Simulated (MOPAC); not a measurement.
# GeH2Cl2 (dichlorogermane) at PM3

Aim: the adiabatic ionisation energy of GeH2Cl2 (dichlorogermane) at PM3, from 2 runs. 

Program for the calculation: MOPAC 23.2.5.

1 further run of the same task is left out (set aside as unsound or not needed).

### Step 1. The structure to begin with

GeH2Cl2: 5 atoms, total charge 0, spin state singlet. SMILES: `[Cl][GeH2][Cl]`. All atoms were displaced at random from a relaxed shape. The run starts from this shape.

Bond lengths: Cl1–Ge2 2.141 Å, Ge2–Cl3 2.154 Å, Ge2–H4 1.504 Å, Ge2–H5 1.519 Å. Angles: Cl1–Ge2–Cl3 108.2°, Cl1–Ge2–H4 108.1°, Cl1–Ge2–H5 108.1°, Cl3–Ge2–H4 109.2°, Cl3–Ge2–H5 107.4°, H4–Ge2–H5 115.7°.

### Step 2. A geometry optimisation at PM3

Contents of calc.mop:

```
GNORM=0.05 EF CYCLES=300 PRECISE BONDS DISP PM3 AUX(PRECISION=6) T=10M THREADS=1
job Cl2GeH2

Cl    -1.784111 1    -0.153793 1     0.972938 1
Ge     0.016356 1     0.073351 1    -0.163411 1
Cl     1.580257 1    -1.031017 1     0.824189 1
H     -0.216746 1    -0.513553 1    -1.527964 1
H      0.409620 1     1.540814 1    -0.135823 1
```

Command:

```console
$ mopac calc.mop
```

calc.out:

```text
MOPAC v23.2.5
PM3 CALCULATION RESULTS

 *  PM3        - The PM3 Hamiltonian to be used
 *  PRECISE    - TIGHTER CRITERIA TO BE USED
 *  EF         - USE EF ROUTINE FOR MINIMUM SEARCH
 *  THREADS=1  - MULTI-THREADING NOT USED
 *  CYCLES=    - DO A MAXIMUM OF 300 STEPS
 *  GNORM      - EXIT WHEN GRADIENT NORM DROPS BELOW 0.050
 *  AUX        - OUTPUT AUXILIARY INFORMATION
 *  DISP       - PRINT DISPERSION AND HYDROGEN BOND ENERGIES
 *  BONDS      - FINAL BOND-ORDER MATRIX TO BE PRINTED
GNORM=0.05 EF CYCLES=300 PRECISE BONDS DISP PM3 AUX(PRECISION=6) T=10M THREADS=1
 job Cl2GeH2

   ATOM   CHEMICAL          X               Y               Z
  NUMBER   SYMBOL      (ANGSTROMS)     (ANGSTROMS)     (ANGSTROMS)

     1      Cl         -1.78411100  *  -0.15379300  *   0.97293800  *
     2      Ge          0.01635600  *   0.07335100  *  -0.16341100  *
     3      Cl          1.58025700  *  -1.03101700  *   0.82418900  *
     4       H         -0.21674600  *  -0.51355300  *  -1.52796400  *
     5       H          0.40962000  *   1.54081400  *  -0.13582300  *

          CARTESIAN COORDINATES

    NO.       ATOM           X           Y           Z

     1        Cl         -1.7841     -0.1538      0.9729
     2        Ge          0.0164      0.0734     -0.1634
     3        Cl          1.5803     -1.0310      0.8242
     4         H         -0.2167     -0.5136     -1.5280
     5         H          0.4096      1.5408     -0.1358

           Empirical Formula: H2 Cl2 Ge  =     5 atoms

      MOLECULAR POINT GROUP   :   C2v

      RHF CALCULATION, NO. OF DOUBLY OCCUPIED LEVELS = 10

          Geometry optimization using EF

          DIAGONAL MATRIX USED AS START HESSIAN

 CYCLE:     1 TIME:   0.000 TIME LEFT: 10.00M  GRAD.:    16.856 HEAT: -45.68604
 CYCLE:     2 TIME:   0.008 TIME LEFT: 10.00M  GRAD.:     7.494 HEAT: -46.00328
 CYCLE:     3 TIME:   0.000 TIME LEFT: 10.00M  GRAD.:     6.047 HEAT: -46.09237
 CYCLE:     4 TIME:   0.000 TIME LEFT: 10.00M  GRAD.:     4.002 HEAT: -46.16470
 CYCLE:     5 TIME:   0.000 TIME LEFT: 10.00M  GRAD.:     1.760 HEAT: -46.20308
 CYCLE:     6 TIME:   0.000 TIME LEFT: 10.00M  GRAD.:     1.358 HEAT: -46.20622
 CYCLE:     7 TIME:   0.008 TIME LEFT: 10.00M  GRAD.:     1.257 HEAT: -46.21074
 CYCLE:     8 TIME:   0.000 TIME LEFT: 10.00M  GRAD.:     1.000 HEAT: -46.21240
 CYCLE:     9 TIME:   0.000 TIME LEFT: 10.00M  GRAD.:     0.829 HEAT: -46.21575
 CYCLE:    10 TIME:   0.000 TIME LEFT: 10.00M  GRAD.:     0.479 HEAT: -46.21655
 CYCLE:    11 TIME:   0.000 TIME LEFT: 10.00M  GRAD.:     0.391 HEAT: -46.21685
 CYCLE:    12 TIME:   0.008 TIME LEFT: 10.00M  GRAD.:     0.468 HEAT: -46.21749
 CYCLE:    13 TIME:   0.000 TIME LEFT: 10.00M  GRAD.:     0.397 HEAT: -46.21779
 CYCLE:    14 TIME:   0.000 TIME LEFT: 10.00M  GRAD.:     0.216 HEAT: -46.21822
 CYCLE:    15 TIME:   0.000 TIME LEFT: 10.00M  GRAD.:     0.087 HEAT: -46.21834
 CYCLE:    16 TIME:   0.000 TIME LEFT: 10.00M  GRAD.:     0.066 HEAT: -46.21835
 CYCLE:    17 TIME:   0.000 TIME LEFT: 10.00M  GRAD.:     0.070 HEAT: -46.21836
 CYCLE:    18 TIME:   0.008 TIME LEFT: 10.00M  GRAD.:     0.065 HEAT: -46.21836
 CYCLE:    19 TIME:   0.000 TIME LEFT: 10.00M  GRAD.:     0.029 HEAT: -46.21838

     GRADIENT =  0.02947 IS LESS THAN CUTOFF =  0.05000

 -------------------------------------------------------------------------------
 GNORM=0.05 EF CYCLES=300 PRECISE BONDS DISP PM3 AUX(PRECISION=6) T=10M THREADS=1
 job Cl2GeH2

     GEOMETRY OPTIMISED USING EIGENVECTOR FOLLOWING (EF).
     SCF FIELD WAS ACHIEVED

                              PM3 CALCULATION

          FINAL HEAT OF FORMATION =        -46.21838 KCAL/MOL =    -193.37770 KJ/MOL

          TOTAL ENERGY            =     -17375.44039 KCAL/MOL = ELECTRONIC ENERGY + CORE-CORE REPULSION
          ENERGY OF ATOMS         =      17329.22201 KCAL/MOL
                              SUM =        -46.21838 KCAL/MOL
          DISPERSION ENERGY       =          0.00000 KCAL/MOL
                              SUM =        -46.21838 KCAL/MOL = FINAL HEAT OF FORMATION

          TOTAL ENERGY            =       -753.47041 EV
          ELECTRONIC ENERGY       =      -1423.39544 EV
          CORE-CORE REPULSION     =        669.92504 EV
          COSMO AREA              =        117.49 SQUARE ANGSTROMS
          COSMO VOLUME            =        106.67 CUBIC ANGSTROMS

          GRADIENT NORM           =          0.02947          =       0.01318 PER ATOM
          IONIZATION POTENTIAL    =         10.651851 EV
          HOMO LUMO ENERGIES (EV) =        -10.652 -1.443
          NO. OF FILLED LEVELS    =         10
          MOLECULAR WEIGHT        =        145.5118         POINT GROUP:  C2v

          MOLECULAR DIMENSIONS (Angstroms)

            Atom       Atom       Distance
           Cl     3   Cl     1     3.50546
            H     4    H     5     2.48297
           Cl     1    H     4     2.14304

          SCF CALCULATIONS        =         20

          WALL-CLOCK TIME         =      0.039 SECONDS
          COMPUTATION TIME        =      0.036 SECONDS

   ATOM   CHEMICAL          X               Y               Z
  NUMBER   SYMBOL      (ANGSTROMS)     (ANGSTROMS)     (ANGSTROMS)

     1      Cl         -1.80220197  *  -0.16428586  *   0.99562431  *
     2      Ge          0.02228810  *   0.08709404  *  -0.17739881  *
     3      Cl          1.58662271  *  -1.04726518  *   0.83921228  *
     4       H         -0.18618145  *  -0.46894096  *  -1.55427019  *
     5       H          0.39825345  *   1.53816879  *  -0.21445934  *

                             CARTESIAN COORDINATES

   1   Cl       -1.802201973    -0.164285865     0.995624307
   2   Ge        0.022288105     0.087094041    -0.177398809
   3   Cl        1.586622706    -1.047265180     0.839212284
   4    H       -0.186181450    -0.468940956    -1.554270187
   5    H        0.398253449     1.538168786    -0.214459337

           Empirical Formula: H2 Cl2 Ge  =     5 atoms

      MOLECULAR POINT GROUP   :   C2v

                  EIGENVALUES
 -54.92298 -54.76645 -16.08342 -13.88690 -13.19308 -12.80125 -11.11638 -10.93971
 -10.88412 -10.65185  -1.44317  -1.07276  -0.17692   1.26451

              NET ATOMIC CHARGES AND DIPOLE CONTRIBUTIONS

  ATOM NO.   TYPE          CHARGE      No. of ELECS.   s-Pop       p-Pop
    1         Cl          -0.216338        7.2163     1.97888     5.23746
    2         Ge           0.573708        3.4263     0.78172     2.64458
    3         Cl          -0.216326        7.2163     1.97888     5.23745
    4          H          -0.070519        1.0705     1.07052
    5          H          -0.070525        1.0705     1.07053
 DIPOLE           X         Y         Z       TOTAL
 POINT-CHG.     0.214     1.137    -1.796     2.136
 HYBRID         0.035     0.184    -0.291     0.346
 SUM            0.248     1.321    -2.087     2.483

          ATOMIC ORBITAL ELECTRON POPULATIONS

     Atom    s        px        py        pz
    1 Cl   1.97888   1.49297   1.97017   1.77431
    2 Ge   0.78172   0.76926   0.96378   0.91153
    3 Cl   1.97888   1.61963   1.79431   1.82351
    4  H   1.07052
    5  H   1.07053

          BONDING CONTRIBUTION OF EACH M.O.

  0.1213  0.1213  1.9757  1.5626  1.5331  1.5925  0.0287  0.2287  0.3427  0.3957
 -1.9097 -2.0065 -2.1254 -1.8606

            (VALENCIES)   BOND ORDERS

     1 Cl     (1.023)     2 Ge 0.962     3 Cl 0.041

     2 Ge     (3.866)     4  H 0.970     5  H 0.970     1 Cl 0.962     3 Cl 0.962

     3 Cl     (1.023)     2 Ge 0.962     1 Cl 0.041

     4  H     (0.995)     2 Ge 0.970

     5  H     (0.995)     2 Ge 0.970

 *                    *
 * JOB ENDED NORMALLY *
 *                    *

 TOTAL JOB TIME:             0.04 SECONDS

 == MOPAC DONE ==
```

Run time: 0.06 s. Hardware: 1 thread of Arm Neoverse N1, shared host.

The path in brief:

```
step  energy from the first frame kept (eV)  largest force (eV/Å)
   0                                 0.0000                0.4360
   1                                -0.0138                0.2053
   2                                -0.0176                0.1669
   3                                -0.0208                0.1199
   4                                -0.0224                0.0409
   5                                -0.0226                0.0332
   6                                -0.0228                0.0297
   7                                -0.0228                0.0233
   8                                -0.0230                0.0187
   9                                -0.0230                0.0125
  10                                -0.0230                0.0110
  11                                -0.0230                0.0127
  12                                -0.0231                0.0102
  13                                -0.0231                0.0060
  14                                -0.0231                0.0024
  15                                -0.0231                0.0018
  16                                -0.0231                0.0023
  17                                -0.0231                0.0022
  18                                -0.0231                0.0009
```

After the run. Bond lengths: Cl1–Ge2 2.184 Å, Ge2–Cl3 2.183 Å, Ge2–H4 1.499 Å, Ge2–H5 1.499 Å. Angles: Cl1–Ge2–Cl3 106.8°, Cl1–Ge2–H4 109.5°, Cl1–Ge2–H5 109.5°, Cl3–Ge2–H4 109.5°, Cl3–Ge2–H5 109.6°, H4–Ge2–H5 111.8°.

(Continued in part 2 of 2.)
